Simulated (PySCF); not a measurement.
# C₄H₉B: core binding energies at several levels of theory

How much do the core binding energies of C₄H₉B (`BC(=C)CC`) depend on the level of theory, and what does each level cost?

The runs use PySCF 2.14.0, with density-fitted response routines of our own; the level of theory stands in each step. All values are computed, except where a source is named. Atoms are numbered from 0 throughout.

**1. The starting structure**

14 atoms, charge 0, multiplicity 1; geometry from: GFN2-xTB. The atoms were then displaced at random by about 0.01 Å, so the start is not that level's minimum.

Bonds of the start (Å): B0–C1 1.53, C1–C2 1.32, C1–C3 1.49, C3–C4 1.56, B0–H5 1.20, B0–H6 1.18, C2–H7 1.08, C2–H8 1.11, C3–H9 1.07, C3–H10 1.09, C4–H11 1.10, C4–H12 1.09, C4–H13 1.10.

**2. Optimising the geometry at PBE0-D3(BJ)/def2-SVP**

Job settings and geometry (Å):

```
{"job": {"xc": "PBE0", "basis": "def2-SVP", "d3": "d3bj", "grid": 1, "shake": 0.01, "kind": "geom"}, "charge": 0, "multiplicity": 1}
B      0.622070     1.698180    -0.315820
C      0.674490     0.242790     0.139160
C      1.420530    -0.114830     1.173570
C     -0.088730    -0.806410    -0.584890
C     -1.611010    -0.681600    -0.260340
H     -0.040190     2.032670    -1.254660
H      1.209060     2.541150     0.261720
H      1.538170    -1.132630     1.510190
H      2.013920     0.614790     1.757860
H      0.010660    -0.691570    -1.648520
H      0.212880    -1.811180    -0.294160
H     -1.767510    -0.829300     0.821200
H     -2.219590    -1.398980    -0.811130
H     -1.981900     0.321830    -0.501940
```

Command:

```console
$ OMP_NUM_THREADS=1 python probes_run.py task.json out
```

The driver reads the jobs from task.json and runs them one after another.

Output:

```text
step   0  E = -182.28419451  max force = 0.038722
step   1  E = -182.28909974  max force = 0.003400
step   2  E = -182.28917132  max force = 0.000896
step   3  E = -182.28918797  max force = 0.000821
step   4  E = -182.28919625  max force = 0.000360
optimisation converged
```

It took 20 s on 1 thread of Arm Neoverse V2, shared host; peak memory 0.48 GiB.

Along the way:

```
step  energy from step 0 (eV)  largest force component (eV/Å)
   0                   0.0000                          1.9912
   1                  -0.1335                          0.1748
   2                  -0.1354                          0.0461
   3                  -0.1359                          0.0422
   4                  -0.1361                          0.0185
```

Close pairs (by a distance rule), those that changed most:

```
 bond  before (Å)  after (Å)  change (Å)
C3–C4       1.561      1.525      -0.036
B0–H6       1.178      1.210      +0.032
C3–H9       1.074      1.103      +0.029
C1–C2       1.325      1.350      +0.025
C1–C3       1.486      1.509      +0.023
B0–C1       1.526      1.547      +0.021
C2–H7       1.078      1.098      +0.019
B0–H5       1.197      1.212      +0.015
```

The end geometry stands in the next job.

| at the end point | value |
| --- | --- |
| point group (found at 0.08 Å tolerance) | C1 |
| rotational constants (GHz, main isotopes) | 7.607, 3.755, 2.896 |
| dipole moment (D) | 1.20 |

**3. Core holes by ΔSCF: SCAN, X2C**

Job settings and geometry (Å):

```
{"job": {"kind": "xps"}, "charge": 0, "multiplicity": 1}
B      0.575320     1.660828    -0.262488
C      0.624832     0.176015     0.169693
C      1.429721    -0.147261     1.204186
C     -0.195617    -0.872686    -0.540446
C     -1.687749    -0.731838    -0.256433
H     -0.078743     2.015762    -1.218937
H      1.213398     2.485488     0.352248
H      1.543749    -1.180207     1.558343
H      2.009638     0.617746     1.729611
H     -0.028482    -0.782552    -1.626990
H      0.145070    -1.882471    -0.254755
H     -1.900725    -0.871410     0.814885
H     -2.274440    -1.473071    -0.819894
H     -2.052644     0.268475    -0.539599
```

With the program's defaults for keys left out, this is: delta-SCF UKS SCAN, pcX-2 on the ionised atom, pcseg-1 elsewhere, spin-free X2C.

Output:

```text
ground state, core basis on atom 0 (B), 146 functions
  cycle   1  E = -182.52122777  |g| = 4.48e-01
  cycle   2  E = -182.46908768  |g| = 6.16e-01
  cycle   3  E = -182.57680345  |g| = 1.40e-01
  cycle   4  E = -182.58174005  |g| = 5.08e-02
  cycle   5  E = -182.58248289  |g| = 1.38e-02
  cycle   6  E = -182.58254044  |g| = 3.60e-03
  cycle   7  E = -182.58254416  |g| = 1.11e-03
  cycle   8  E = -182.58254455  |g| = 3.94e-04
  E(ground) = -182.59255225 Eh
hole in B 1s of atom 0
  cycle   1  E = -174.97920306  |g| = 1.15e+00
  cycle   2  E = -173.54973985  |g| = 1.82e+00
  cycle   3  E = -175.23013379  |g| = 4.83e-01
  cycle   4  E = -175.28519752  |g| = 4.05e-01
  cycle   5  E = -175.39003095  |g| = 1.24e-01
  cycle   6  E = -175.39955018  |g| = 5.27e-02
  cycle   7  E = -175.40200168  |g| = 3.01e-02
  cycle   8  E = -175.40297526  |g| = 2.78e-02
  cycle   9  E = -175.40398606  |g| = 2.58e-02
  cycle  10  E = -175.40494384  |g| = 1.52e-02
  cycle  11  E = -175.40516290  |g| = 6.19e-03
  cycle  12  E = -175.40521771  |g| = 3.59e-03
  cycle  13  E = -175.40523643  |g| = 1.71e-03
  cycle  14  E = -175.40523902  |g| = 5.68e-04
  cycle  15  E = -175.40523940  |g| = 2.26e-04
  E(ion) = -175.41455442 Eh   <S^2> = 1.1772   hole on atom = 1.000   binding energy = 195.323 eV
ground state, core basis on atom 1 (C), 146 functions
  cycle   1  E = -182.59230386  |g| = 5.81e-02
  cycle   2  E = -182.59197702  |g| = 3.79e-02
  cycle   3  E = -182.59173668  |g| = 4.73e-02
  cycle   4  E = -182.59239396  |g| = 4.73e-03
  cycle   5  E = -182.59239862  |g| = 4.34e-04
  E(ground) = -182.60142728 Eh
hole in C 1s of atom 1
  cycle   1  E = -171.34890296  |g| = 1.51e+00
  cycle   2  E = -170.44827115  |g| = 1.97e+00
  cycle   3  E = -171.80649635  |g| = 5.11e-01
  cycle   4  E = -171.87505833  |g| = 3.02e-01
  cycle   5  E = -171.92631729  |g| = 7.18e-02
  cycle   6  E = -171.92890865  |g| = 1.74e-02
  cycle   7  E = -171.92908507  |g| = 9.26e-03
  cycle   8  E = -171.92916548  |g| = 3.60e-03
  cycle   9  E = -171.92919925  |g| = 2.43e-03
  cycle  10  E = -171.92921619  |g| = 1.49e-03
  cycle  11  E = -171.92922214  |g| = 5.98e-04
  cycle  12  E = -171.92922360  |g| = 3.39e-04
  E(ion) = -171.93691513 Eh   <S^2> = 0.8041   hole on atom = 1.000   binding energy = 290.196 eV
ground state, core basis on atom 2 (C), 146 functions
  cycle   1  E = -182.59154058  |g| = 6.13e-02
  cycle   2  E = -182.59070312  |g| = 6.17e-02
  cycle   3  E = -182.59121838  |g| = 4.26e-02
  cycle   4  E = -182.59173815  |g| = 6.30e-03
  cycle   5  E = -182.59175016  |g| = 7.57e-04
  cycle   6  E = -182.59174963  |g| = 2.23e-04
  E(ground) = -182.60055620 Eh
hole in C 1s of atom 2
  cycle   1  E = -171.32707289  |g| = 1.50e+00
  cycle   2  E = -170.36249337  |g| = 1.96e+00
  cycle   3  E = -171.82073632  |g| = 4.34e-01
  cycle   4  E = -171.87754944  |g| = 2.65e-01
  cycle   5  E = -171.91634237  |g| = 5.45e-02
  cycle   6  E = -171.91777711  |g| = 9.92e-03
  cycle   7  E = -171.91786279  |g| = 6.63e-03
  cycle   8  E = -171.91789779  |g| = 3.61e-03
  cycle   9  E = -171.91791609  |g| = 2.87e-03
  cycle  10  E = -171.91792519  |g| = 7.63e-04
  cycle  11  E = -171.91792692  |g| = 4.82e-04
  E(ion) = -171.92578119 Eh   <S^2> = 0.8002   hole on atom = 1.000   binding energy = 290.475 eV
ground state, core basis on atom 3 (C), 146 functions
  cycle   1  E = -182.59153580  |g| = 5.84e-02
  cycle   2  E = -182.59125494  |g| = 3.63e-02
  cycle   3  E = -182.59104911  |g| = 4.43e-02
  cycle   4  E = -182.59163348  |g| = 6.62e-03
  cycle   5  E = -182.59164558  |g| = 5.55e-04
  cycle   6  E = -182.59164407  |g| = 1.42e-04
  E(ground) = -182.60025485 Eh
hole in C 1s of atom 3
  cycle   1  E = -171.34450874  |g| = 1.51e+00
  cycle   2  E = -170.56641886  |g| = 1.89e+00
  cycle   3  E = -171.82850495  |g| = 4.16e-01
  cycle   4  E = -171.84642933  |g| = 3.28e-01
  cycle   5  E = -171.90914097  |g| = 6.31e-02
  cycle   6  E = -171.91115706  |g| = 1.43e-02
  cycle   7  E = -171.91127419  |g| = 5.95e-03
  cycle   8  E = -171.91129921  |g| = 2.20e-03
  cycle   9  E = -171.91130372  |g| = 1.24e-03
  cycle  10  E = -171.91130577  |g| = 5.79e-04
  cycle  11  E = -171.91130687  |g| = 3.22e-04
  E(ion) = -171.91878045 Eh   <S^2> = 0.7699   hole on atom = 1.000   binding energy = 290.658 eV
ground state, core basis on atom 4 (C), 146 functions
  cycle   1  E = -182.59099226  |g| = 5.76e-02
  cycle   2  E = -182.59095120  |g| = 2.15e-02
  cycle   3  E = -182.59096946  |g| = 1.95e-02
  cycle   4  E = -182.59106239  |g| = 1.56e-03
  cycle   5  E = -182.59106290  |g| = 3.53e-04
  E(ground) = -182.59957453 Eh
hole in C 1s of atom 4
  cycle   1  E = -171.35346836  |g| = 1.50e+00
  cycle   2  E = -170.75570593  |g| = 1.76e+00
  cycle   3  E = -171.86198640  |g| = 3.41e-01
  cycle   4  E = -171.87988272  |g| = 2.33e-01
  cycle   5  E = -171.91081145  |g| = 6.90e-02
  cycle   6  E = -171.91339652  |g| = 2.03e-02
  cycle   7  E = -171.91359517  |g| = 7.05e-03
  cycle   8  E = -171.91362870  |g| = 2.23e-03
  cycle   9  E = -171.91363189  |g| = 1.07e-03
  cycle  10  E = -171.91363378  |g| = 6.03e-04
  cycle  11  E = -171.91363416  |g| = 3.76e-04
  E(ion) = -171.92111880 Eh   <S^2> = 0.7688   hole on atom = 1.000   binding energy = 290.576 eV
```

Run time: 30 s. Hardware: 1 thread of Arm Neoverse V2, shared host; peak memory 0.52 GiB.

The holes in one table. −ε is the ground-state orbital energy:

```csv
hole,stands for,environment,ΔSCF (eV),−ε (eV),⟨S²⟩
B1s on B0,B0,"boron bonded to C, 2 H",195.32 (doubtful),180.0,1.177
C1s on C1,C1,fully substituted alkene carbon,290.20,273.6,0.804
C1s on C2,C2,terminal =CH2 carbon,290.48,274.2,0.800
C1s on C3,C3,allylic sp3 CH2,290.66,273.7,0.770
C1s on C4,C4,methyl carbon,290.58,273.4,0.769
```

Doubtful: the ion did not converge, its hole moved, or its ⟨S²⟩ is well above 0.75.

**4. Core-electron binding energies: B3LYP, X2C**

Same as in step 3 but for these lines:

```diff
@@ -1,2 +1,2 @@
-{"job": {"kind": "xps"}, "charge": 0, "multiplicity": 1}
+{"job": {"kind": "xps", "xc": "B3LYP"}, "charge": 0, "multiplicity": 1}
 B      0.575320     1.660828    -0.262488
```

Method: delta-SCF UKS B3LYP, pcX-2 on the ionised atom, pcseg-1 elsewhere, spin-free X2C.

Output:

```text
ground state, core basis on atom 0 (B), 146 functions
  cycle   1  E = -182.66904493  |g| = 3.53e-01
  cycle   2  E = -182.65017080  |g| = 4.44e-01
  cycle   3  E = -182.70464632  |g| = 8.99e-02
  cycle   4  E = -182.70641938  |g| = 3.65e-02
  cycle   5  E = -182.70677149  |g| = 7.91e-03
  cycle   6  E = -182.70679167  |g| = 1.51e-03
  cycle   7  E = -182.70679214  |g| = 3.45e-04
  E(ground) = -182.70709640 Eh
hole in B 1s of atom 0
  cycle   1  E = -175.08831463  |g| = 1.16e+00
  cycle   2  E = -173.88540726  |g| = 1.73e+00
  cycle   3  E = -175.35475969  |g| = 4.80e-01
  cycle   4  E = -175.46035129  |g| = 2.84e-01
  cycle   5  E = -175.50935546  |g| = 5.84e-02
  cycle   6  E = -175.51115622  |g| = 3.08e-02
  cycle   7  E = -175.51191486  |g| = 9.36e-03
  cycle   8  E = -175.51220555  |g| = 7.69e-03
  cycle   9  E = -175.51251969  |g| = 6.74e-03
  cycle  10  E = -175.51293162  |g| = 6.20e-03
  cycle  11  E = -175.51295269  |g| = 2.05e-03
  cycle  12  E = -175.51295392  |g| = 6.92e-04
  cycle  13  E = -175.51295491  |g| = 3.31e-04
  E(ion) = -175.51323609 Eh   <S^2> = 0.9364   hole on atom = 1.000   binding energy = 195.755 eV
ground state, core basis on atom 1 (C), 146 functions
  cycle   1  E = -182.71446259  |g| = 4.30e-02
  cycle   2  E = -182.71436478  |g| = 2.53e-02
  cycle   3  E = -182.71438451  |g| = 2.38e-02
  cycle   4  E = -182.71452773  |g| = 4.31e-03
  cycle   5  E = -182.71453264  |g| = 3.04e-04
  E(ground) = -182.71481229 Eh
hole in C 1s of atom 1
  cycle   1  E = -171.47699180  |g| = 1.52e+00
  cycle   2  E = -170.72722013  |g| = 1.90e+00
  cycle   3  E = -171.96992419  |g| = 4.12e-01
  cycle   4  E = -172.02036734  |g| = 2.23e-01
  cycle   5  E = -172.04623678  |g| = 3.93e-02
  cycle   6  E = -172.04701193  |g| = 9.33e-03
  cycle   7  E = -172.04707630  |g| = 3.84e-03
  cycle   8  E = -172.04710610  |g| = 1.84e-03
  cycle   9  E = -172.04712025  |g| = 8.84e-04
  cycle  10  E = -172.04712191  |g| = 3.57e-04
  E(ion) = -172.04739343 Eh   <S^2> = 0.7736   hole on atom = 1.000   binding energy = 290.275 eV
ground state, core basis on atom 2 (C), 146 functions
  cycle   1  E = -182.71415912  |g| = 4.45e-02
  cycle   2  E = -182.71392095  |g| = 3.53e-02
  cycle   3  E = -182.71406019  |g| = 2.63e-02
  cycle   4  E = -182.71424635  |g| = 1.32e-03
  cycle   5  E = -182.71424683  |g| = 1.46e-04
  E(ground) = -182.71453119 Eh
hole in C 1s of atom 2
  cycle   1  E = -171.45367474  |g| = 1.51e+00
  cycle   2  E = -170.73192556  |g| = 1.86e+00
  cycle   3  E = -171.97689707  |g| = 3.46e-01
  cycle   4  E = -172.01485761  |g| = 1.93e-01
  cycle   5  E = -172.03409048  |g| = 3.12e-02
  cycle   6  E = -172.03462332  |g| = 6.87e-03
  cycle   7  E = -172.03466417  |g| = 4.44e-03
  cycle   8  E = -172.03468801  |g| = 1.82e-03
  cycle   9  E = -172.03469961  |g| = 1.14e-03
  cycle  10  E = -172.03470138  |g| = 3.13e-04
  E(ion) = -172.03497143 Eh   <S^2> = 0.7754   hole on atom = 1.000   binding energy = 290.606 eV
ground state, core basis on atom 3 (C), 146 functions
  cycle   1  E = -182.71359093  |g| = 4.26e-02
  cycle   2  E = -182.71353638  |g| = 2.12e-02
  cycle   3  E = -182.71354770  |g| = 1.97e-02
  cycle   4  E = -182.71364274  |g| = 4.84e-03
  cycle   5  E = -182.71364863  |g| = 2.24e-04
  E(ground) = -182.71374813 Eh
hole in C 1s of atom 3
  cycle   1  E = -171.47020461  |g| = 1.52e+00
  cycle   2  E = -170.86787786  |g| = 1.80e+00
  cycle   3  E = -171.98158188  |g| = 3.22e-01
  cycle   4  E = -172.00358920  |g| = 2.15e-01
  cycle   5  E = -172.02799271  |g| = 3.61e-02
  cycle   6  E = -172.02862491  |g| = 7.34e-03
  cycle   7  E = -172.02865695  |g| = 2.15e-03
  cycle   8  E = -172.02866047  |g| = 9.33e-04
  cycle   9  E = -172.02866129  |g| = 3.38e-04
  E(ion) = -172.02877509 Eh   <S^2> = 0.7600   hole on atom = 1.000   binding energy = 290.753 eV
ground state, core basis on atom 4 (C), 146 functions
  cycle   1  E = -182.71338769  |g| = 4.23e-02
  cycle   2  E = -182.71337494  |g| = 1.50e-02
  cycle   3  E = -182.71338524  |g| = 1.32e-02
  cycle   4  E = -182.71342654  |g| = 1.78e-03
  cycle   5  E = -182.71342715  |g| = 2.93e-04
  E(ground) = -182.71350921 Eh
hole in C 1s of atom 4
  cycle   1  E = -171.47871068  |g| = 1.51e+00
  cycle   2  E = -171.01809953  |g| = 1.69e+00
  cycle   3  E = -172.00010353  |g| = 2.68e-01
  cycle   4  E = -172.02140528  |g| = 1.29e-01
  cycle   5  E = -172.03005989  |g| = 3.74e-02
  cycle   6  E = -172.03076977  |g| = 9.79e-03
  cycle   7  E = -172.03082192  |g| = 2.18e-03
  cycle   8  E = -172.03082657  |g| = 7.90e-04
  cycle   9  E = -172.03082740  |g| = 3.06e-04
  E(ion) = -172.03093323 Eh   <S^2> = 0.7600   hole on atom = 1.000   binding energy = 290.688 eV
```

It took 29 s on 1 thread of Arm Neoverse V2, shared host; peak memory 0.57 GiB.

Binding energies by hole, beside the orbital energy of the ground state; the difference holds orbital relaxation and, for a density functional, its self-interaction error:

| hole | stands for | environment | ΔSCF (eV) | −ε (eV) | ⟨S²⟩ |
| --- | --- | --- | --- | --- | --- |
| B1s on B0 | B0 | boron bonded to C, 2 H | 195.75 (doubtful) | 183.6 | 0.936 |
| C1s on C1 | C1 | fully substituted alkene carbon | 290.28 | 276.9 | 0.774 |
| C1s on C2 | C2 | terminal =CH2 carbon | 290.61 | 277.5 | 0.775 |
| C1s on C3 | C3 | allylic sp3 CH2 | 290.75 | 277.0 | 0.760 |
| C1s on C4 | C4 | methyl carbon | 290.69 | 276.8 | 0.760 |

Doubtful: the ion did not converge, its hole moved, or its ⟨S²⟩ is well above 0.75.

**5. X-ray photoelectron lines: PBE0, X2C**

Same as in step 4 but for these lines:

```diff
@@ -1,2 +1,2 @@
-{"job": {"kind": "xps", "xc": "B3LYP"}, "charge": 0, "multiplicity": 1}
+{"job": {"kind": "xps", "xc": "PBE0"}, "charge": 0, "multiplicity": 1}
 B      0.575320     1.660828    -0.262488
```

Method: delta-SCF UKS PBE0, pcX-2 on the ionised atom, pcseg-1 elsewhere, spin-free X2C.

Output:

```text
ground state, core basis on atom 0 (B), 146 functions
  cycle   1  E = -182.42392565  |g| = 3.06e-01
  cycle   2  E = -182.41565835  |g| = 3.60e-01
  cycle   3  E = -182.45098053  |g| = 7.71e-02
  cycle   4  E = -182.45229486  |g| = 3.01e-02
  cycle   5  E = -182.45253135  |g| = 5.96e-03
  cycle   6  E = -182.45254373  |g| = 1.08e-03
  cycle   7  E = -182.45254281  |g| = 2.53e-04
  E(ground) = -182.45280854 Eh
hole in B 1s of atom 0
  cycle   1  E = -174.85872842  |g| = 1.16e+00
  cycle   2  E = -173.80431943  |g| = 1.63e+00
  cycle   3  E = -175.12717132  |g| = 4.76e-01
  cycle   4  E = -175.24594116  |g| = 2.38e-01
  cycle   5  E = -175.27971639  |g| = 4.90e-02
  cycle   6  E = -175.28130803  |g| = 2.80e-02
  cycle   7  E = -175.28221200  |g| = 1.32e-02
  cycle   8  E = -175.28287372  |g| = 1.16e-02
  cycle   9  E = -175.28384730  |g| = 1.16e-02
  cycle  10  E = -175.28433095  |g| = 1.08e-02
  cycle  11  E = -175.28443234  |g| = 1.88e-03
  cycle  12  E = -175.28445352  |g| = 6.97e-04
  cycle  13  E = -175.28445483  |g| = 4.79e-04
  E(ion) = -175.28469702 Eh   <S^2> = 1.0544   hole on atom = 1.000   binding energy = 195.054 eV
ground state, core basis on atom 1 (C), 146 functions
  cycle   1  E = -182.46137672  |g| = 5.86e-02
  cycle   2  E = -182.46133461  |g| = 1.98e-02
  cycle   3  E = -182.46128720  |g| = 2.40e-02
  cycle   4  E = -182.46143154  |g| = 3.44e-03
  cycle   5  E = -182.46143486  |g| = 1.45e-04
  E(ground) = -182.46169206 Eh
hole in C 1s of atom 1
  cycle   1  E = -171.24251044  |g| = 1.52e+00
  cycle   2  E = -170.63664928  |g| = 1.79e+00
  cycle   3  E = -171.74244604  |g| = 3.92e-01
  cycle   4  E = -171.79248136  |g| = 1.92e-01
  cycle   5  E = -171.81145585  |g| = 3.38e-02
  cycle   6  E = -171.81207040  |g| = 8.49e-03
  cycle   7  E = -171.81214861  |g| = 4.43e-03
  cycle   8  E = -171.81220501  |g| = 2.47e-03
  cycle   9  E = -171.81223664  |g| = 1.09e-03
  cycle  10  E = -171.81223999  |g| = 4.10e-04
  E(ion) = -171.81249103 Eh   <S^2> = 0.7859   hole on atom = 1.000   binding energy = 289.780 eV
ground state, core basis on atom 2 (C), 146 functions
  cycle   1  E = -182.46032570  |g| = 6.01e-02
  cycle   2  E = -182.46012891  |g| = 3.35e-02
  cycle   3  E = -182.46011528  |g| = 3.39e-02
  cycle   4  E = -182.46041926  |g| = 1.44e-03
  cycle   5  E = -182.46041977  |g| = 2.00e-04
  E(ground) = -182.46068146 Eh
hole in C 1s of atom 2
  cycle   1  E = -171.22033968  |g| = 1.51e+00
  cycle   2  E = -170.65114048  |g| = 1.74e+00
  cycle   3  E = -171.74632391  |g| = 3.36e-01
  cycle   4  E = -171.78552663  |g| = 1.73e-01
  cycle   5  E = -171.80069116  |g| = 2.81e-02
  cycle   6  E = -171.80116611  |g| = 7.93e-03
  cycle   7  E = -171.80123627  |g| = 4.91e-03
  cycle   8  E = -171.80128266  |g| = 2.38e-03
  cycle   9  E = -171.80130891  |g| = 1.47e-03
  cycle  10  E = -171.80131257  |g| = 3.66e-04
  E(ion) = -171.80155894 Eh   <S^2> = 0.7880   hole on atom = 1.000   binding energy = 290.049 eV
ground state, core basis on atom 3 (C), 146 functions
  cycle   1  E = -182.46044865  |g| = 5.91e-02
  cycle   2  E = -182.46035204  |g| = 2.60e-02
  cycle   3  E = -182.46029812  |g| = 2.92e-02
  cycle   4  E = -182.46052634  |g| = 3.86e-03
  cycle   5  E = -182.46053034  |g| = 1.88e-04
  E(ground) = -182.46065703 Eh
hole in C 1s of atom 3
  cycle   1  E = -171.23798028  |g| = 1.52e+00
  cycle   2  E = -170.77989780  |g| = 1.68e+00
  cycle   3  E = -171.75264211  |g| = 3.06e-01
  cycle   4  E = -171.77724796  |g| = 1.83e-01
  cycle   5  E = -171.79463996  |g| = 3.13e-02
  cycle   6  E = -171.79512239  |g| = 6.19e-03
  cycle   7  E = -171.79514701  |g| = 2.13e-03
  cycle   8  E = -171.79515183  |g| = 9.83e-04
  cycle   9  E = -171.79515309  |g| = 3.41e-04
  E(ion) = -171.79531203 Eh   <S^2> = 0.7632   hole on atom = 1.000   binding energy = 290.219 eV
ground state, core basis on atom 4 (C), 146 functions
  cycle   1  E = -182.45971537  |g| = 5.82e-02
  cycle   2  E = -182.45970336  |g| = 1.47e-02
  cycle   3  E = -182.45969788  |g| = 1.53e-02
  cycle   4  E = -182.45975336  |g| = 2.55e-03
  cycle   5  E = -182.45975570  |g| = 1.51e-04
  E(ground) = -182.45985486 Eh
hole in C 1s of atom 4
  cycle   1  E = -171.24723770  |g| = 1.51e+00
  cycle   2  E = -170.92235685  |g| = 1.57e+00
  cycle   3  E = -171.77108969  |g| = 2.52e-01
  cycle   4  E = -171.79225062  |g| = 1.05e-01
  cycle   5  E = -171.79785305  |g| = 3.17e-02
  cycle   6  E = -171.79836789  |g| = 7.96e-03
  cycle   7  E = -171.79840370  |g| = 2.26e-03
  cycle   8  E = -171.79840934  |g| = 8.38e-04
  cycle   9  E = -171.79841037  |g| = 2.79e-04
  E(ion) = -171.79854166 Eh   <S^2> = 0.7631   hole on atom = 1.000   binding energy = 290.109 eV
```

It took 28 s on 1 thread of Arm Neoverse V2, shared host; peak memory 0.57 GiB.

Binding energies by hole, beside the orbital energy of the ground state; the difference holds orbital relaxation and, for a density functional, its self-interaction error:

```
     hole  stands for                      environment          ΔSCF (eV)  −ε (eV)   ⟨S²⟩
B1s on B0          B0           boron bonded to C, 2 H  195.05 (doubtful)    184.5  1.054
C1s on C1          C1  fully substituted alkene carbon             289.78    278.3  0.786
C1s on C2          C2             terminal =CH2 carbon             290.05    278.9  0.788
C1s on C3          C3                  allylic sp3 CH2             290.22    278.4  0.763
C1s on C4          C4                    methyl carbon             290.11    278.1  0.763
```

Doubtful: the ion did not converge, its hole moved, or its ⟨S²⟩ is well above 0.75.

(Continued in part 2 of 3.)
